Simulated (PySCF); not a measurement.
# RhN₃H₉ (+3): ligand-field states, part 2 of 2

PySCF 2.14.0. Atoms count from 0. Earlier steps stand in the parts before.

## (5) Ligand-field states: state-averaged CASSCF (pyramidal angle at 105°)

The job: settings as JSON, then the geometry in Å.

```
{"job": {"kind": "lf", "basis": {"metal": "x2c-TZVPall", "ligand": "x2c-SVPall"}, "nevpt": true, "reuse": true}, "charge": 3, "metal": "Rh", "open_shell": "d6"}
Rh     0.000000     0.000000     0.000000
N      1.849748     0.000000    -0.495638
H      1.982885     0.000000    -1.506912
H      2.348735     0.816105    -0.141542
H      2.348735    -0.816105    -0.141542
N     -0.924874     1.601929    -0.495638
H     -0.991442     1.717228    -1.506912
H     -1.881135     1.626011    -0.141542
H     -0.467599     2.442116    -0.141542
N     -0.924874    -1.601929    -0.495638
H     -0.991442    -1.717228    -1.506912
H     -0.467599    -2.442116    -0.141542
H     -1.881135    -1.626011    -0.141542
```

Method: state-averaged CASSCF of the metal d shell, SC-NEVPT2 on the averaged canonical orbitals, state-interaction spin-orbit coupling.

What it wrote:

```text
basis functions 150, electrons 72, active (6e, 5o)
start from the orbitals of the previous structure
stage 1: DIIS on the effective Fock matrix, level shift 0.30
cycle   1  E = -4946.9147683001  dE = -4.947e+03  max|g| = 2.223e+00
cycle   2  E = -4948.2508547824  dE = -1.336e+00  max|g| = 2.923e-01
cycle   3  E = -4948.3504656925  dE = -9.961e-02  max|g| = 8.857e-02
cycle   4  E = -4948.3624815495  dE = -1.202e-02  max|g| = 3.767e-02
cycle   5  E = -4948.3645040681  dE = -2.023e-03  max|g| = 1.583e-02
cycle   6  E = -4948.3649085037  dE = -4.044e-04  max|g| = 6.169e-03
cycle   7  E = -4948.3649867720  dE = -7.827e-05  max|g| = 2.712e-03
cycle   8  E = -4948.3650017946  dE = -1.502e-05  max|g| = 1.221e-03
cycle   9  E = -4948.3650048198  dE = -3.025e-06  max|g| = 5.843e-04
cycle  10  E = -4948.3650053560  dE = -5.362e-07  max|g| = 2.749e-04
cycle  11  E = -4948.3650054740  dE = -1.179e-07  max|g| = 1.442e-04
cycle  12  E = -4948.3650054968  dE = -2.279e-08  max|g| = 7.463e-05
cycle  13  E = -4948.3650055044  dE = -7.563e-09  max|g| = 3.487e-05
cycle  14  E = -4948.3650055058  dE = -1.403e-09  max|g| = 1.606e-05
cycle  15  E = -4948.3650055061  dE = -3.438e-10  max|g| = 1.155e-05
cycle  16  E = -4948.3650055063  dE = -1.701e-10  max|g| = 7.910e-06
converged average energy = -4948.3650055063

 mult deg   label        CASSCF/cm-1   NEVPT2/cm-1
   1   1   1A1                 0.0           0.0
   3   2   3E                493.9        9763.4
   1   2   1E               8272.4       16056.1
   3   1   3A2              5833.3       17836.7
   3   2   3E               7408.3       18989.7
   3   1   3A1              9378.2       19746.9
   1   1   1A2             12286.9       22837.5
   5   2   5E               3700.9       23948.7
   1   2   1E              15432.0       26210.5
   5   1   5A1              5324.2       26707.2
   1   1   1A1             20056.7       29441.4
   3   1   3A2             17560.2       34291.1
   3   2   3E              17845.5       34795.4
   3   1   3A2             19827.3       35585.5
   3   2   3E              19878.7       37509.7
   3   1   3A1             20025.7       37589.8
   3   2   3E              22395.7       38231.4
   3   2   3E              21086.6       39023.0
   1   2   1E              24496.5       39183.5
   3   1   3A1             21796.8       39793.4
   1   1   1A1             25948.5       41750.8
   1   2   1E              27143.5       42467.0
   3   2   3E              29154.5       43917.9
   1   1   1A2             29027.9       44343.2
   3   2   3E              25851.3       44402.5
   1   2   1E              29947.0       45391.3
   1   1   1A1             28200.4       45546.9
   3   1   3A2             31409.3       46247.2
   1   1   1A1             32630.1       47007.4
   1   2   1E              32307.4       47426.1
   5   2   5E              25143.2       49076.3
   1   1   1A2             34698.6       50387.9
   1   1   1A1             34593.4       50644.4
   1   2   1E              37659.3       52964.3
   3   1   3A2             36377.0       55410.7
   1   2   1E              40165.8       56107.1
   1   2   1E              46664.6       62612.1
   3   2   3E              41910.4       62946.8
   3   2   3E              42802.3       63721.0
   3   1   3A1             43422.3       64523.9
   3   2   3E              45226.9       66127.1
   3   1   3A2             44523.6       66264.7
   3   1   3A1             46977.7       67644.7
   3   2   3E              46934.5       67749.8
   1   1   1A1             52191.2       69070.0
   3   1   3A2             51743.7       69762.1
   1   2   1E              51910.5       70832.6
   1   1   1A2             50608.0       71347.0
   1   2   1E              53588.2       72275.5
   1   1   1A1             60561.7       73870.8
   1   1   1A1             55851.5       74098.8
   3   1   3A2             56223.4       74409.1
   1   1   1A2             55967.9       74657.9
   3   2   3E              56501.7       74998.7
   3   1   3A1             57193.2       75829.0
   1   2   1E              60698.1       77125.4
   1   1   1A2             63531.7       80284.5
   3   2   3E              62375.1       80315.9
   1   2   1E              65718.1       81201.6
   1   1   1A1             68159.0       83771.6

spin-orbit levels / cm-1
      0.00  x1  1A1 0.98
   9461.48  x2  3E 0.98
   9724.45  x2  3E 0.97
  10098.88  x1  3E 0.97
  10176.88  x1  3E 0.95
  15776.65  x2  1E 0.86 3E 0.09 3A2 0.03
  18089.29  x1  3A2 0.88 3E 0.07
  18110.11  x2  3A2 0.91 1E 0.04
  18800.69  x1  3E 0.93 3A1 0.06
  18895.26  x1  3E 0.91 3A2 0.07
  19205.55  x2  3E 0.90 3A1 0.04
  19796.55  x2  3E 0.87 1E 0.08
  20053.70  x1  3A1 0.90 3E 0.06
  20085.71  x2  3A1 0.92 3E 0.05
  23148.37  x1  1A2 0.95
  23853.84  x1  5E 0.87 5A1 0.10
  23896.52  x2  5E 0.89 5A1 0.09
  23975.93  x1  5E 0.98
  23976.51  x1  5E 0.98
  23985.03  x2  5E 0.95 5A1 0.04
  24361.49  x2  5E 0.98
  24371.38  x1  5E 0.99
  26398.97  x2  1E 0.98
  27207.57  x2  5A1 0.93 5E 0.04
  27430.25  x2  5A1 0.88 5E 0.09
  27496.10  x1  5A1 0.87 5E 0.10
  29565.67  x1  1A1 0.97
  34141.86  x1  3A2 0.71 3E 0.23
  34297.89  x2  3A2 0.66 3E 0.26 3E 0.04
  34674.85  x2  3E 0.85 3E 0.05 3A2 0.03
```

It took 6.3 s on 1 thread of AMD EPYC 9R45, shared host; peak memory 0.36 GiB.

Warnings kept with the result: strongly covalent, metal-shell active space is small for this complex.

Key values:

```csv
quantity,value
spin-orbit constant ζ,1054 cm⁻¹
```

Powder susceptibility:

```csv
T (K),χT (cm³ K/mol),μ(eff)
2,0.000,0.04
20,0.002,0.12
100,0.008,0.26
300,0.025,0.45
```

## (6) Ligand-field states: state-averaged CASSCF (pyramidal angle at 110°)

The job: settings as JSON, then the geometry in Å.

```
{"job": {"kind": "lf", "basis": {"metal": "x2c-TZVPall", "ligand": "x2c-SVPall"}, "nevpt": true, "reuse": true}, "charge": 3, "metal": "Rh", "open_shell": "d6"}
Rh     0.000000     0.000000     0.000000
N      1.799511     0.000000    -0.654969
H      1.844003     0.000000    -1.673998
H      2.327461     0.816105    -0.345709
H      2.327461    -0.816105    -0.345709
N     -0.899756     1.558423    -0.654969
H     -0.922002     1.596954    -1.673998
H     -1.870498     1.607588    -0.345709
H     -0.456963     2.423693    -0.345709
N     -0.899756    -1.558423    -0.654969
H     -0.922002    -1.596954    -1.673998
H     -0.456963    -2.423693    -0.345709
H     -1.870498    -1.607588    -0.345709
```

With the program's defaults for keys left out, this is: state-averaged CASSCF of the metal d shell, SC-NEVPT2 on the averaged canonical orbitals, state-interaction spin-orbit coupling.

What it wrote:

```text
basis functions 150, electrons 72, active (6e, 5o)
start from the orbitals of the previous structure
stage 1: DIIS on the effective Fock matrix, level shift 0.30
cycle   1  E = -4946.8367365680  dE = -4.947e+03  max|g| = 2.343e+00
cycle   2  E = -4948.2412770181  dE = -1.405e+00  max|g| = 2.771e-01
cycle   3  E = -4948.3432433958  dE = -1.020e-01  max|g| = 7.862e-02
cycle   4  E = -4948.3551827286  dE = -1.194e-02  max|g| = 3.474e-02
cycle   5  E = -4948.3572043789  dE = -2.022e-03  max|g| = 1.447e-02
cycle   6  E = -4948.3576099446  dE = -4.056e-04  max|g| = 5.978e-03
cycle   7  E = -4948.3576918205  dE = -8.188e-05  max|g| = 2.578e-03
cycle   8  E = -4948.3577077581  dE = -1.594e-05  max|g| = 1.265e-03
cycle   9  E = -4948.3577109756  dE = -3.218e-06  max|g| = 5.922e-04
cycle  10  E = -4948.3577115385  dE = -5.628e-07  max|g| = 2.893e-04
cycle  11  E = -4948.3577116609  dE = -1.224e-07  max|g| = 1.519e-04
cycle  12  E = -4948.3577116831  dE = -2.228e-08  max|g| = 7.961e-05
cycle  13  E = -4948.3577116906  dE = -7.475e-09  max|g| = 3.835e-05
cycle  14  E = -4948.3577116919  dE = -1.251e-09  max|g| = 1.812e-05
cycle  15  E = -4948.3577116923  dE = -4.311e-10  max|g| = 1.094e-05
cycle  16  E = -4948.3577116924  dE = -1.392e-10  max|g| = 8.181e-06
converged average energy = -4948.3577116924

 mult deg   label        CASSCF/cm-1   NEVPT2/cm-1
   1   1   1A1                 0.0           0.0
   3   2   3E               4058.1       15140.3
   3   1   3A2              8077.1       20930.9
   1   2   1E              11165.0       21239.8
   3   2   3E              10361.0       22916.4
   3   1   3A1             12846.4       24090.8
   1   1   1A2             14082.2       25894.3
   1   2   1E              18351.8       29831.8
   5   2   5E               8589.7       30656.2
   5   1   5A1              9270.6       32234.3
   1   1   1A1             23905.2       33738.6
   3   2   3E              22570.0       41502.9
   3   1   3A2             22941.2       41652.6
   3   1   3A2             24960.9       43289.4
   3   2   3E              24089.7       43304.7
   3   1   3A1             23814.4       44248.3
   3   1   3A1             26400.4       44968.8
   3   2   3E              27907.1       45221.9
   3   2   3E              26002.2       45728.5
   1   2   1E              30598.2       47829.7
   1   2   1E              31817.8       49008.1
   1   1   1A1             29997.0       49202.8
   3   2   3E              29982.4       50215.7
   1   1   1A1             32036.5       50471.7
   1   2   1E              34294.4       51625.3
   1   1   1A2             34584.5       51665.3
   3   2   3E              35616.7       52142.8
   3   1   3A2             37533.6       53816.9
   1   2   1E              37053.0       54040.7
   1   1   1A1             37676.3       55345.1
   5   2   5E              30351.5       56141.5
   1   1   1A2             40151.1       56926.5
   1   1   1A1             41523.0       57879.9
   3   1   3A2             41551.3       61392.4
   1   2   1E              44777.5       61730.2
   1   2   1E              45272.0       61830.5
   3   2   3E              46451.0       69196.8
   3   2   3E              47849.7       70898.0
   1   2   1E              54220.3       71091.5
   3   1   3A1             49430.0       72766.4
   3   2   3E              50684.6       73881.3
   3   1   3A2             49817.6       73939.6
   3   1   3A1             51749.6       74339.4
   3   2   3E              52428.0       74695.1
   3   1   3A2             56793.6       76415.5
   1   2   1E              55958.1       77153.2
   1   1   1A1             57542.8       77165.9
   1   1   1A2             55288.8       78425.4
   1   2   1E              59074.6       80202.8
   1   1   1A2             60184.3       80897.4
   1   1   1A1             61893.4       81150.0
   1   1   1A1             67866.0       82148.4
   3   1   3A2             62511.2       82858.7
   3   2   3E              63016.2       83264.2
   3   1   3A1             63443.0       83707.2
   1   2   1E              66159.5       84525.2
   1   2   1E              71211.3       87729.1
   3   2   3E              68427.4       88101.8
   1   1   1A2             70265.3       88706.9
   1   1   1A1             75036.6       91912.3

spin-orbit levels / cm-1
      0.00  x1  1A1 0.98
  14914.06  x2  3E 0.98
  15046.07  x1  3E 0.96
  15046.09  x1  3E 0.96
  15302.99  x1  3E 0.97
  15333.67  x1  3E 0.95 3A2 0.03
  20458.07  x1  1E 0.51 3A2 0.34 3E 0.12
  20458.08  x1  1E 0.51 3A2 0.34 3E 0.12
  21190.27  x1  3A2 0.93
  21439.83  x2  3A2 0.62 1E 0.28 3E 0.08
  23003.45  x1  3E 0.90 3A1 0.08
  23085.23  x2  3E 0.93 3A1 0.03
  23158.99  x1  3E 0.97
  23559.27  x2  3E 0.78 1E 0.19
  24387.06  x2  3A1 0.93 3E 0.03
  24446.44  x1  3A1 0.90 3E 0.08
  26136.00  x1  1A2 0.96
  29994.03  x2  1E 0.98
  30330.72  x1  5E 0.80 5A1 0.18
  30402.69  x2  5E 0.82 5A1 0.16
  30707.30  x2  5E 0.89 5A1 0.09
  30851.37  x1  5E 0.99
  30853.00  x1  5E 0.99
  30925.90  x2  5E 0.99
  30958.47  x1  5E 0.99
  32733.01  x2  5A1 0.89 5E 0.09
  33025.22  x2  5A1 0.81 5E 0.16
  33110.80  x1  5A1 0.79 5E 0.18
  33833.24  x1  1A1 0.98
  41240.89  x2  3E 0.70 3A2 0.15 3E 0.12
```

Wall time 6.3 s (1 thread of AMD EPYC 9R45, shared host); peak memory 0.36 GiB.

Warnings kept with the result: strongly covalent, metal-shell active space is small for this complex.

From this job:

```csv
quantity,value
spin-orbit constant ζ,1070 cm⁻¹
```

Powder susceptibility:

```csv
T (K),χT (cm³ K/mol),μ(eff)
2,0.000,0.03
20,0.001,0.11
100,0.007,0.24
300,0.021,0.41
```

## (7) Ligand field across the series

From the NEVPT2 states (cm⁻¹; the spread is that of the fitted one-electron ligand-field levels):

```csv
step,setting,ground state,next state,orbital spread,Racah B,ζ,"μ(eff), 300 K"
2,as given,3G,3G at 81,26933,660,1030,2.41
3,pyramidal angle at 95,3E,1A1 at 784,26853,679,1033,2.46
4,pyramidal angle at 100,1A1,3E at 4232,26564,676,1041,0.52
5,pyramidal angle at 105,1A1,3E at 9763,26880,681,1054,0.45
6,pyramidal angle at 110,1A1,3E at 15140,27550,676,1070,0.41
```

## (8) Outcome

This closing draws on all 2 parts.

```
                                                                 quantity       value
                    spin-orbit constant ζ (step 2, state-averaged CASSCF)   1030 cm⁻¹
        ground multiplicity, μ(eff) at 300 K (step 2, 3 donors at 1.92 Å)  3, 2.41 μB
ground multiplicity, μ(eff) at 300 K (step 3, 3 donors at 1.91 to 1.92 Å)  3, 2.46 μB
ground multiplicity, μ(eff) at 300 K (step 4, 3 donors at 1.91 to 1.92 Å)  1, 0.52 μB
ground multiplicity, μ(eff) at 300 K (step 5, 3 donors at 1.91 to 1.92 Å)  1, 0.45 μB
ground multiplicity, μ(eff) at 300 K (step 6, 3 donors at 1.91 to 1.92 Å)  1, 0.41 μB
```

What this shows: In step 2 the ground spin is not settled: NEVPT2 puts multiplicity 3 lowest, 3034 cm⁻¹ below multiplicity 1, and CASSCF favours 5. In step 2, χT goes from 0.16 at 2 K to 0.73 cm³ K/mol at 300 K, as higher levels fill or mix in. In step 3 the ground spin is not settled: NEVPT2 puts multiplicity 3 lowest, 784 cm⁻¹ below multiplicity 1, within the method's error. In step 4 the ground spin is not settled: NEVPT2 puts multiplicity 1 lowest, 4232 cm⁻¹ below multiplicity 3, and CASSCF favours 3. The bonding is strongly covalent, and an active space of the metal's shell alone is small for it, so these values are rough.
